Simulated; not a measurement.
# A Mg vacancy in chalcopyrite MgSiP2, 63 atoms, charge −2

Wanted: path and barrier of the jump (PBEsol and HSE06).

Method: density functional theory, PAW datasets, plane waves.

**1. The starting cell**

63 atoms (15 Mg, 16 Si, 32 P); a = 11.466 Å, b = 11.466 Å, c = 10.082 Å, α = 90.00°, β = 90.00°, γ = 90.00°. All atoms were shaken off their sites by about 0.02 Å along each axis. Defect site 1: (0.500, 0.250, 0.250).

Steps to follow: (2) PBEsol relaxation at the single k point (¼, ¼, ¼), on 1 × NVIDIA GB200 with 8 threads of Arm Neoverse-V2; (3) HSE06 single point at the single k point (¼, ¼, ¼), on 1 × NVIDIA GB200 with 8 threads of Arm Neoverse-V2; (4) PBEsol band at the single k point (¼, ¼, ¼), on 1 × NVIDIA GB200 with 8 threads of Arm Neoverse-V2; (5) HSE06 single point at the single k point (¼, ¼, ¼), on 1 × NVIDIA GB200 with 8 threads of Arm Neoverse-V2.

**2. Relaxation of the positions (PBEsol)**

The input, in.yaml:

```yaml
crystal:
  lattice:
    - [11.465904, -0.000070, -0.000014]
    - [-0.000070, 11.465904, -0.000014]
    - [-0.000012, -0.000012, 10.082218]
  atoms:
    - { symbol: Mg, position: [0.000053, 0.998604, 0.998245] }
    - { symbol: Mg, position: [0.001062, 0.499937, 0.000055] }
    - { symbol: Mg, position: [0.502440, 0.998191, 0.004911] }
    - { symbol: Mg, position: [0.499209, 0.501734, 0.998464] }
    - { symbol: Mg, position: [0.000085, 0.249001, 0.249767] }
    - { symbol: Mg, position: [0.998839, 0.748643, 0.249376] }
    - { symbol: Mg, position: [0.501545, 0.749450, 0.246819] }
    - { symbol: Mg, position: [0.249775, 0.000023, 0.752707] }
    - { symbol: Mg, position: [0.250665, 0.497651, 0.750096] }
    - { symbol: Mg, position: [0.746532, 0.998872, 0.748550] }
    - { symbol: Mg, position: [0.746441, 0.502691, 0.746398] }
    - { symbol: Mg, position: [0.250736, 0.248006, 0.500513] }
    - { symbol: Mg, position: [0.249016, 0.749963, 0.502118] }
    - { symbol: Mg, position: [0.748974, 0.251408, 0.501406] }
    - { symbol: Mg, position: [0.750905, 0.745734, 0.495496] }
    - { symbol: Si, position: [0.002048, 0.998360, 0.499534] }
    - { symbol: Si, position: [0.997033, 0.499561, 0.503574] }
    - { symbol: Si, position: [0.498190, 0.001861, 0.499221] }
    - { symbol: Si, position: [0.500295, 0.499050, 0.498476] }
    - { symbol: Si, position: [0.251772, 0.996503, 0.251717] }
    - { symbol: Si, position: [0.250422, 0.501605, 0.247552] }
    - { symbol: Si, position: [0.751190, 0.998486, 0.244673] }
    - { symbol: Si, position: [0.750223, 0.503027, 0.249019] }
    - { symbol: Si, position: [0.249475, 0.250018, 0.996210] }
    - { symbol: Si, position: [0.250831, 0.749349, 0.002593] }
    - { symbol: Si, position: [0.746475, 0.250720, 0.003367] }
    - { symbol: Si, position: [0.751160, 0.752802, 0.003237] }
    - { symbol: Si, position: [0.002660, 0.249956, 0.750129] }
    - { symbol: Si, position: [0.000072, 0.752115, 0.750034] }
    - { symbol: Si, position: [0.500934, 0.250669, 0.750170] }
    - { symbol: Si, position: [0.499158, 0.750952, 0.748212] }
    - { symbol: P, position: [0.144364, 0.125769, 0.125670] }
    - { symbol: P, position: [0.147094, 0.623737, 0.123707] }
    - { symbol: P, position: [0.644217, 0.126257, 0.128836] }
    - { symbol: P, position: [0.648093, 0.625304, 0.124941] }
    - { symbol: P, position: [0.100385, 0.124913, 0.625656] }
    - { symbol: P, position: [0.102505, 0.624834, 0.626505] }
    - { symbol: P, position: [0.605338, 0.126153, 0.628794] }
    - { symbol: P, position: [0.605585, 0.626573, 0.625635] }
    - { symbol: P, position: [0.351765, 0.376760, 0.125688] }
    - { symbol: P, position: [0.352073, 0.877306, 0.124918] }
    - { symbol: P, position: [0.853192, 0.374540, 0.126217] }
    - { symbol: P, position: [0.854698, 0.878705, 0.122027] }
    - { symbol: P, position: [0.373973, 0.104559, 0.375054] }
    - { symbol: P, position: [0.375498, 0.602170, 0.375631] }
    - { symbol: P, position: [0.873685, 0.102277, 0.376042] }
    - { symbol: P, position: [0.873012, 0.605395, 0.375912] }
    - { symbol: P, position: [0.123502, 0.394850, 0.376402] }
    - { symbol: P, position: [0.124408, 0.894655, 0.374808] }
    - { symbol: P, position: [0.624553, 0.398543, 0.373191] }
    - { symbol: P, position: [0.624337, 0.896909, 0.375419] }
    - { symbol: P, position: [0.123601, 0.350822, 0.876453] }
    - { symbol: P, position: [0.124346, 0.856172, 0.872797] }
    - { symbol: P, position: [0.623410, 0.353718, 0.875409] }
    - { symbol: P, position: [0.625609, 0.853572, 0.874705] }
    - { symbol: P, position: [0.397454, 0.371297, 0.624384] }
    - { symbol: P, position: [0.394287, 0.874889, 0.624147] }
    - { symbol: P, position: [0.893330, 0.377235, 0.624187] }
    - { symbol: P, position: [0.897766, 0.876088, 0.627202] }
    - { symbol: P, position: [0.377635, 0.146652, 0.869374] }
    - { symbol: P, position: [0.375774, 0.644761, 0.875116] }
    - { symbol: P, position: [0.874616, 0.147188, 0.870789] }
    - { symbol: P, position: [0.870499, 0.644722, 0.876768] }
  symmetry: { detect: false }
kpoints:
  mp_grid: { grid: [1, 1, 1], shift: [0.25, 0.25, 0.25] }
hamiltonian:
  xc: pbesol
total_charge: -2
scf:
  occupations: { method: fermi_dirac, width: 0.01 }
relax:
  f_tol: 0.03
  max_steps: 80
  escape_saddle: false
  adjacent_minimum: "off"
output:
  forces: true
  eigenvalues: true
  populations: true
  charged_corrections: { epsilon: 10 }
```

On the command line:

```
> dft run in.yaml --threads 8 --pin off --max-ram 118750MiB --runs-dir r --events-out ev --progress --plain --backend cuda --devices 0, --max-vram 170GiB
```

Log:

```text
Pseudopotentials: kind: paw
Functional definition: PBEsol
  exchange = pbesol_x
  correlation = pbesol_c
Crystal: 63 atoms, lattice volume = 1325.478 Å³
Basis set: ecut = 420 eV, 25889 PW (Γ), exchange–correlation on 160×160×144 points (8 copies of the dense FFT grid, shifted against one another)
Bands: 251, of which v1, the nominal top of the filled ones, is band 188 counted from 1 (187 counted from 0)
Symmetry: 1 space group operations
k-points: 1
Non-local potential: Mg, projectors of the file, l = 0: 3, l = 1: 2, l = 2: 1
Non-local potential: Si, projectors of the file, l = 0: 2, l = 1: 2, l = 2: 2
Non-local potential: P, projectors of the file, l = 0: 2, l = 1: 2, l = 2: 2
PAW form: soft (Blöchl's): semilocal exchange-correlation on the pseudo side does not see the compensation charge
PAW frozen core: Mg, regenerated for the run's functional, and the local potential with it (the file was generated under x = pbe(κ = 0.804, μ = 0.2195149727645171), c = pbe(β = 0.06672455060314922))
PAW frozen core: Si, regenerated for the run's functional, and the local potential with it (the file was generated under x = pbe(κ = 0.804, μ = 0.2195149727645171), c = pbe(β = 0.06672455060314922))
PAW frozen core: P, regenerated for the run's functional, and the local potential with it (the file was generated under x = pbe(κ = 0.804, μ = 0.2195149727645171), c = pbe(β = 0.06672455060314922))
PAW one-centre angular grid: Mg, 110 points (default); XC on 64 Gauss nodes
PAW one-centre angular grid: Si, 110 points (default); XC on 64 Gauss nodes
PAW one-centre angular grid: P, 110 points (default); XC on 64 Gauss nodes
Initial density: superposition of atomic densities (neutral atoms scaled as one to the charged cell's electrons: chi_scale 0, normalization atom), corrected by the library's trained network
Initial wavefunctions: pseudopotential atomic-orbital guess
Functional: x = pbesol(κ = 0.804, μ = 0.12345679012345678), c = pbesol(β = 0.046)
SCF iter   1: F=—  HF=-62317.736601 eV  |F-HF|=—  |Δ(HF+E_count)|=         —  Δρ=9.36e-3  dr2=1.29e0  ethr=1.77e-3  ⟨swp⟩=8.0  Hψ=1247  notcnv=0  defer=36
preconditioner: auto → Resta (q_TF=auto, 2.212 Å⁻¹)  ε∞=4.8  [insulator: Δε(μ)=1.400 eV  Ē_g=8.400 eV  σ=0.010 eV  W_gap=1.00  n_scr=238 (ndim 8)  ℏωp=16.3 eV  f_vac=0.001  D(μ)=0.00/eV (n_scr^D=0)  ε∞_Penn≈4.8]
SCF iter   2: F=—  HF=-62317.314514 eV  |F-HF|=—  |Δ(HF+E_count)|=   4.22e-1  Δρ=4.20e-3  dr2=2.87e-1  ethr=3.44e-4  ⟨swp⟩=3.0  Hψ=482  notcnv=0  defer=58
SCF iter   3: F=—  HF=-62317.212608 eV  |F-HF|=—  |Δ(HF+E_count)|=   1.02e-1  Δρ=9.51e-4  dr2=2.48e-2  ethr=7.65e-5  ⟨swp⟩=3.0  Hψ=376  notcnv=0  defer=58
SCF iter   4: F=—  HF=-62317.207745 eV  |F-HF|=—  |Δ(HF+E_count)|=   4.86e-3  Δρ=2.72e-4  dr2=2.54e-3  ethr=6.60e-6  ⟨swp⟩=3.0  Hψ=470  notcnv=0  defer=58
SCF iter   5: F=—  HF=-62317.207271 eV  |F-HF|=—  |Δ(HF+E_count)|=   4.74e-4  Δρ=1.10e-4  dr2=1.66e-4  ethr=6.77e-7  ⟨swp⟩=3.0  Hψ=424  notcnv=0  defer=58
SCF iter   6: F=—  HF=-62317.207384 eV  |F-HF|=—  |Δ(HF+E_count)|=   1.13e-4  Δρ=2.02e-5  dr2=1.01e-5  ethr=4.40e-8  ⟨swp⟩=3.0  Hψ=275  notcnv=0  defer=58
SCF iter   7: F=-62317.207389 eV  HF=-62317.207389 eV  |F-HF|=6.56e-8  |Δ(HF+E_count)|=   5.39e-6  Δρ=5.86e-6  dr2=1.09e-6  ethr=2.67e-9  ⟨swp⟩=17.0  Hψ=1488  notcnv=0
SCF 1 converged in 7 iterations: F = -62317.207389 eV  dr2 = 1.09e-6
relax step   1: F+E_penalty+E_count = -62317.20738932 eV  Δ(F+E_penalty+E_count) = +0.000e0 eV  max|allowed force component| = 1.089e0 eV/Å  Δτ_max = 0.0000 Å  (7 SCF iters, dr2 threshold 2.25e-5 eV, accepted)
[... 11 lines left out ...]
relax step   2: F+E_penalty+E_count = -62317.96703618 eV  Δ(F+E_penalty+E_count) = -7.596e-1 eV  max|allowed force component| = 4.063e-1 eV/Å  Δτ_max = 0.1949 Å  (6 SCF iters, dr2 threshold 7.41e-5 eV, accepted)
[... 4 lines left out ...]
relax step   3: F+E_penalty+E_count = -62318.05357910 eV  Δ(F+E_penalty+E_count) = -8.654e-2 eV  max|allowed force component| = 2.134e-1 eV/Å  Δτ_max = 0.2000 Å  (6 SCF iters, dr2 threshold 1.03e-5 eV, accepted)
[... 5 lines left out ...]
relax step   4: F+E_penalty+E_count = -62318.06491288 eV  Δ(F+E_penalty+E_count) = -1.133e-2 eV  max|allowed force component| = 1.718e-1 eV/Å  Δτ_max = 0.1910 Å  (6 SCF iters, dr2 threshold 6.34e-6 eV, accepted)
[... 7 lines left out ...]
relax step   5: F+E_penalty+E_count = -62318.09068616 eV  Δ(F+E_penalty+E_count) = -2.577e-2 eV  max|allowed force component| = 3.032e-2 eV/Å  Δτ_max = 0.0710 Å  (5 SCF iters, dr2 threshold 8.13e-6 eV, accepted)
[... 8 lines left out ...]
relax step   6: F+E_penalty+E_count = -62318.09145447 eV  Δ(F+E_penalty+E_count) = -7.683e-4 eV  max|allowed force component| = 6.153e-3 eV/Å  Δτ_max = 0.0091 Å  (6 SCF iters, accepted)
SCF converged after 6 iterations
Free energy (F): -62318.091454 eV
Harris-Foulkes:  -62318.091454 eV  (|F-HF|=2.44e-9)
Internal energy: -62318.091454 eV  (E = F + TS)
E sigma→0 (E₀):  -62318.091454 eV
Fermi energy:    6.120102 eV
--- Per-component energies (eV) ---
  E_band       = -5235.298723
  E_kinetic    = 4065.538235
  E_local      = -29914.679187  (includes V_loc(G=0)·N_el)
  E_nonlocal   = 2949.422799
  E_hartree    = 10813.028622
  E_xc         = -3281.546395
  E_vxc        = -3280.926954  (∫ρ·V_xc dr)
  E_paw        = -29932.187267  (= ΣΔE_a)
  E_vpaw       = -680.710480  (= ΣTr[D̂ρ^β])
  E_aug_tail   = 0.000164  (compensation charges beyond the density's cutoff)
  E_ewald      = -17020.531403
  E_core_change = 2.862979  (= ΣΔE_core)
  E_smearing   = -0.000000  (= −TS)
  E_closure    = -0.000000  (closes the sum)
  E_deformation_potential = -23.356353  (in the stress; not in F)
  Σ components = -62318.091454   (vs F -62318.091454, Δ=0.00e0)
--- Forces (eV/Å), atoms counted from 1 ---
  atom   1  Mg     0.00050414    -0.00093129    -0.00024977
  atom   2  Mg     0.00166336    -0.00274707    -0.00064237
  atom   3  Mg     0.00156983    -0.00402748    -0.00162590
  atom   4  Mg    -0.00089614    -0.00114009    -0.00070558
  atom   5  Mg     0.00096275     0.00070968     0.00123738
  atom   6  Mg    -0.00194973    -0.00051917     0.00049869
  atom   7  Mg     0.00136133    -0.00060882     0.00023712
  atom   8  Mg    -0.00064235     0.00058562     0.00054966
  atom   9  Mg    -0.00260866    -0.00082219    -0.00103779
  atom  10  Mg    -0.00025242     0.00131999    -0.00011813
  atom  11  Mg    -0.00482088     0.00213041     0.00226092
  atom  12  Mg    -0.00124270     0.00168809     0.00002502
  atom  13  Mg     0.00037483     0.00239755    -0.00016364
  atom  14  Mg     0.00097833     0.00340563     0.00126950
  atom  15  Mg    -0.00264697    -0.00191241     0.00012644
  atom  16  Si     0.00314520    -0.00305306     0.00368604
  atom  17  Si     0.00496183    -0.00087753     0.00512765
  atom  18  Si     0.00429261     0.00023883    -0.00172845
  atom  19  Si     0.00392758    -0.00128255    -0.00151443
  atom  20  Si    -0.00337431     0.00615290     0.00134259
  atom  21  Si     0.00119681     0.00161554    -0.00356887
  atom  22  Si    -0.00315654    -0.00301883     0.00225529
  atom  23  Si     0.00536368     0.00099653    -0.00308933
  atom  24  Si     0.00077236    -0.00083606     0.00090911
  atom  25  Si    -0.00192123     0.00276818    -0.00238073
  atom  26  Si    -0.00063120    -0.00112637     0.00374154
  atom  27  Si     0.00148868     0.00256075    -0.00427007
  atom  28  Si     0.00128525     0.00038441    -0.00136191
  atom  29  Si     0.00274819     0.00133059     0.00043747
  atom  30  Si     0.00058586    -0.00167867    -0.00239182
  atom  31  Si     0.00476135     0.00302838     0.00087604
  atom  32  P      0.00190446    -0.00078665     0.00219202
  atom  33  P      0.00056342    -0.00266810     0.00012280
  atom  34  P      0.00281111     0.00243494    -0.00270059
  atom  35  P      0.00330740    -0.00140146     0.00273497
  atom  36  P     -0.00266544    -0.00016001    -0.00246183
  atom  37  P     -0.00425722     0.00055086    -0.00463467
  atom  38  P     -0.00050178     0.00063571     0.00226442
  atom  39  P      0.00217041    -0.00327105     0.00091784
  atom  40  P     -0.00049001     0.00088627     0.00142110
  atom  41  P      0.00427494    -0.00270213     0.00068609
  atom  42  P     -0.00335435     0.00192253    -0.00191127
  atom  43  P      0.00195589     0.00062510     0.00093567
  atom  44  P     -0.00008591    -0.00571117     0.00081013
  atom  45  P     -0.00050728    -0.00069489     0.00179637
  atom  46  P     -0.00283387     0.00312449    -0.00040026
  atom  47  P     -0.00325631     0.00285668    -0.00285289
  atom  48  P     -0.00284002    -0.00298673    -0.00077656
  atom  49  P      0.00175173     0.00059390     0.00087226
  atom  50  P     -0.00531291    -0.00488158    -0.00028405
  atom  51  P      0.00059553     0.00360303    -0.00138236
  atom  52  P      0.00005334     0.00467151    -0.00270972
  atom  53  P     -0.00174860    -0.00058064     0.00182386
  atom  54  P      0.00151281     0.00343539    -0.00059982
  atom  55  P     -0.00329462    -0.00029097     0.00013797
  atom  56  P     -0.00267431     0.00048729     0.00350828
  atom  57  P     -0.00427484    -0.00023989     0.00136418
  atom  58  P      0.00219530    -0.00128428     0.00096262
  atom  59  P      0.00139115    -0.00152157    -0.00374228
  atom  60  P     -0.00129499    -0.00137251    -0.00243333
  atom  61  P     -0.00012200     0.00011909     0.00129987
  atom  62  P     -0.00238636    -0.00080523    -0.00202987
  atom  63  P     -0.00038489    -0.00132892     0.00533756
  max |Σ_I F_I| component: 9.52e-6 eV/Å
--- Charged-cell corrections in eV (Makov–Payne, q = -2.000 e, ε = 10.000) ---
  F (periodic)     = -62318.091454  (uncorrected; the corrections below are reported, never added to it)
  E_corr1          = +0.739716  (monopole, q²α_M/2εL)
  F Makov-Payne    = -62317.351739  (F + E_corr1; no measured alignment; for a localised charge, not one spread in a band: unchecked)
--- Band table (eV) ---
  k-point 0: bands = [... 176 lower levels ..., "4.5547", "4.6122", "4.6657", "4.7228", "4.7387", "4.7936", "4.8266", "4.8797", "4.9731", "5.0242", "5.0737", "5.3349", "6.9053", "7.1240", "7.2055", "7.3822", "7.3964", "7.5653", "7.6256", "7.6754", "7.7208", "7.7379", "7.7574", "7.8214", ... 51 higher levels ...]
--- Relaxed structure (6 steps of the walk, 6 accepted, 0 SCFs on fresh bases) ---
  F+E_penalty+E_count = -62318.09145447 eV   max|allowed force component| = 6.153e-3 eV/Å
  atoms:
    - { symbol: Mg, position: [0.0007149978101118007, 0.9997776273562127, 0.9991401036289367] }
    - { symbol: Mg, position: [-0.001608694656103852, 0.5006021528052541, -0.0016178680218115642] }
    - { symbol: Mg, position: [0.5017594002825394, 1.0111517010379, 0.018076645090322124] }
[... 8 atoms left out ...]
    - { symbol: Mg, position: [0.2596360242646233, 0.24752080996636674, 0.4837513675023812] }
[... 5 atoms left out ...]
    - { symbol: Si, position: [0.4971804245146762, 0.0014704002363276152, 0.4938111669682539] }
    - { symbol: Si, position: [0.5022219949759631, 0.49849115862925775, 0.4931899497483407] }
[... 6 atoms left out ...]
    - { symbol: Si, position: [0.7493804994599732, 0.24800484721302254, 0.005180215367897365] }
[... 7 atoms left out ...]
    - { symbol: P, position: [0.6433631873219793, 0.13907643552993462, 0.14487942284694225] }
[... 5 atoms left out ...]
    - { symbol: P, position: [0.35816623589111046, 0.3633754862800386, 0.14510270438313752] }
[... 3 atoms left out ...]
    - { symbol: P, position: [0.3873728404479644, 0.10790998447865534, 0.35579375091483256] }
[... 5 atoms left out ...]
    - { symbol: P, position: [0.6106764551837246, 0.39111460202442716, 0.35431600377918704] }
[... 13 atoms left out; the next input holds them all, rounded ...]
--- Löwdin populations: 63 sites ---
  site symbol       q [e]
     0     Mg      8.6522
     1     Mg      8.6531
     2     Mg      8.6540
     3     Mg      8.6506
     4     Mg      8.6534
     5     Mg      8.6539
     6     Mg      8.6532
     7     Mg      8.6518
     8     Mg      8.6520
     9     Mg      8.6516
    10     Mg      8.6521
    11     Mg      8.6503
    12     Mg      8.6529
    13     Mg      8.6506
    14     Mg      8.6538
    15     Si      3.6497
    16     Si      3.6510
    17     Si      3.6578
    18     Si      3.6596
    19     Si      3.6661
    20     Si      3.6649
    21     Si      3.6675
    22     Si      3.6658
    23     Si      3.6589
    24     Si      3.6497
    25     Si      3.6583
    26     Si      3.6494
    27     Si      3.6496
    28     Si      3.6498
    29     Si      3.6510
    30     Si      3.6490
    31      P      5.7575
    32      P      5.7532
    33      P      5.5393
    34      P      5.7427
    35      P      5.7374
    36      P      5.7510
    37      P      5.7494
    38      P      5.7636
    39      P      5.5504
    40      P      5.7514
    41      P      5.7625
    42      P      5.7596
    43      P      5.5550
    44      P      5.7640
    45      P      5.7523
    46      P      5.7611
    47      P      5.7420
    48      P      5.7542
    49      P      5.5427
    50      P      5.7552
    51      P      5.7624
    52      P      5.7505
    53      P      5.7488
    54      P      5.7356
    55      P      5.7409
    56      P      5.7534
    57      P      5.7271
    58      P      5.7413
    59      P      5.7406
    60      P      5.7288
    61      P      5.7536
    62      P      5.7415
  spilling = 0.012094 (of n_electrons = 376.000000)
```

It took 4.2 s on 1 × NVIDIA GB200 with 8 threads of Arm Neoverse-V2, shared host; peak host memory 1.8 GiB.

The walk:

| accepted step | energy change (eV) | largest force component (eV/Å) | SCF cycles |
| --- | --- | --- | --- |
| 1 | 0.000 | 1.089 | 7 |
| 2 | -0.760 | 0.406 | 6 |
| 3 | -0.846 | 0.213 | 6 |
| 4 | -0.857 | 0.172 | 6 |
| 5 | -0.883 | 0.030 | 5 |
| 6 | -0.884 | 0.006 | 6 |

Largest shifts, less the median shift:

| atom | shift (Å) | dx | dy | dz |
| --- | --- | --- | --- | --- |
| P50 | 0.264 | -0.161 | -0.084 | -0.192 |
| P40 | 0.257 | 0.072 | -0.152 | 0.194 |
| P44 | 0.251 | 0.152 | 0.040 | -0.196 |
| Mg14 | 0.230 | -0.124 | -0.003 | -0.194 |
| P34 | 0.219 | -0.011 | 0.148 | 0.160 |
| Mg4 | 0.216 | -0.022 | -0.137 | 0.166 |
| Mg3 | 0.200 | -0.009 | 0.150 | 0.131 |
| Mg12 | 0.198 | 0.101 | -0.004 | -0.171 |

Distances from the vacant site:

| atom | before (Å) | after (Å) | own shift (Å) |
| --- | --- | --- | --- |
| P50 | 2.546 | 2.310 | 0.262 |
| P34 | 2.498 | 2.333 | 0.219 |
| P40 | 2.564 | 2.335 | 0.259 |
| P44 | 2.541 | 2.337 | 0.251 |
| Mg14 | 3.818 | 3.599 | 0.228 |
| Mg3 | 3.800 | 3.601 | 0.199 |
| Mg12 | 3.814 | 3.626 | 0.197 |
| Mg4 | 3.842 | 3.628 | 0.218 |

Spacing of the frontier levels at the single k point (¼, ¼, ¼): 1.57 eV (5.335 to 6.905 eV).

(Continued in part 2 of 2.)
